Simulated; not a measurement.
**WBr4: a trial structure relaxed**

Where does this trial cell of WBr4 go when cell and atoms are let free?

Computed with an electronic-structure code (DFT PBE, scalar-relativistic, plane waves, PAW, unless a step's input says otherwise).

2 further runs of the same task are left out: 1 that didn't finish, 1 set aside as unsound or not needed.

## 1. The system as given

It takes space group R3m (No. 160, trigonal). Conventional cell: a = 6.888 Å, b = 6.888 Å, c = 12.443 Å, α = 90.00°, β = 90.00°, γ = 120.00°. Around W (site symmetry 3m) lie 3 Br at 2.41 Å. Br (site symmetry 3m) is surrounded by 3 Br at 3.11 Å. Br (site symmetry m) is surrounded by 1 W at 2.41 Å.

As a file:

```cif
data_structure
_symmetry_space_group_name_H-M 'P 1'
_symmetry_Int_Tables_number 1
_cell_length_a 5.7460
_cell_length_b 5.7460
_cell_length_c 5.7460
_cell_angle_alpha 73.649
_cell_angle_beta 73.649
_cell_angle_gamma 73.649
_cell_volume 170.41
loop_
_atom_site_label
_atom_site_type_symbol
_atom_site_fract_x
_atom_site_fract_y
_atom_site_fract_z
_atom_site_occupancy
W1 W 0.36346 0.36346 0.36346 1
Br1 Br 0.94463 0.94463 0.94463 1
Br2 Br 0.30300 0.80688 0.30300 1
Br3 Br 0.30300 0.30300 0.80688 1
Br4 Br 0.80688 0.30300 0.30300 1
```

Recipe of the guess: random cell by space group and Wyckoff sites (R3m, No. 160). The dimensions are guesses.

## 2. The guess as it stands, on a coarse mesh

input.yaml

```yaml
crystal:
  lattice:
    - [3.44398869, 1.9883878, 4.14756374]
    - [-3.44398869, 1.9883878, 4.14756374]
    - [0.0, -3.97677559, 4.14756374]
  atoms:
    - { symbol: W, position: [0.36345644, 0.36345644, 0.36345644] }
    - { symbol: Br, position: [0.94463271, 0.94463271, 0.94463271] }
    - { symbol: Br, position: [0.30299778, 0.80687562, 0.30299778] }
    - { symbol: Br, position: [0.30299778, 0.30299778, 0.80687562] }
    - { symbol: Br, position: [0.80687562, 0.30299778, 0.30299778] }
basis:
  ecutwfc: 420
kpoints:
  mp_grid: { grid: [3, 3, 3] }
hamiltonian:
  xc: pbe
scf:
  occupations: { method: gaussian, width: 0.1 }
  lower_state_search: "off"
output:
  forces: true
  stress: true
  eigenvalues: true
```

On the command line:

```console
$ dft run input.yaml --threads 1 --pin off --max-ram 2560MiB --backend cpu --events-out ev --progress --plain --runs-dir out
```

The log of the run (excerpt; [...] marks lines left out):

```text
[...]
SCF converged after 11 iterations
Free energy (F): -21514.701018 eV
[...]
E sigma→0 (E₀):  -21514.669284 eV
Entropy (-TS):   -0.063470 eV (-12.694 meV/atom)
Fermi energy:    3.992491 eV
[...]
--- Forces (eV/Å), atoms counted from 1 ---
  atom   1  W      0.00000000     0.00000000     2.45708408
  atom   2  Br     0.00000000    -0.00000000    -1.31270392
  atom   3  Br     0.41958567    -0.24224790    -0.38145663
  atom   4  Br    -0.00000000     0.48449580    -0.38145663
  atom   5  Br    -0.41958567    -0.24224790    -0.38145663
[...]
--- Stress (GPa, compression-positive) ---
        0.728765      -0.000000       0.000000
        0.000000       0.728765      -0.000000
       -0.000000      -0.000000      -2.799089
  P = ⅓ Tr σ = -0.4472 GPa (-4.472 kbar)
--- Band table (eV; the first three rows and the last of 6) ---
  k-point 0: bands = ["-71.1138", "-35.4192", "-35.4192", "-35.2757", "-12.2386", "-11.5459", "-11.5459", "-9.3251", "-1.9120", "-0.7571", "-0.7571", "-0.4833", "-0.1169", "-0.1169", "0.8816", "0.8816", "1.8667", "2.6986", "2.9438", "2.9438", "3.7792", "3.7792", "4.0271", "4.3665", [...]
[...]
```

It took 3.2 s on 1 thread of Arm Neoverse V2, shared host; peak memory 0.33 GiB.

From the probe: pressure -0.4 GPa, largest force 2.46 eV/Å, gap on this mesh none (metal). A cheap, loose relaxation comes first.

(Part 1 of 4 ends here.)
